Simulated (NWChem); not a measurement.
System: C2H2I2; SMILES I/C=C\I

Program: NWChem. Medium grid unless said otherwise, to which SCAN and Minnesota functionals are sensitive. The geometry was optimised at PBE0/def2-SVP. def2 effective core potentials on I; no spin-orbit coupling.

Question: Order these by “dipole (D)”, lowest first: HCTH/407/def2-SVP; B3LYP/def2-SVP; PW91/def2-SVP; M06/def2-SVP; PBE0/def2-SVP.

Answer: M06/def2-SVP (0.79), HCTH/407/def2-SVP (0.88), PW91/def2-SVP (0.94), B3LYP/def2-SVP (1.02), PBE0/def2-SVP (1.07)
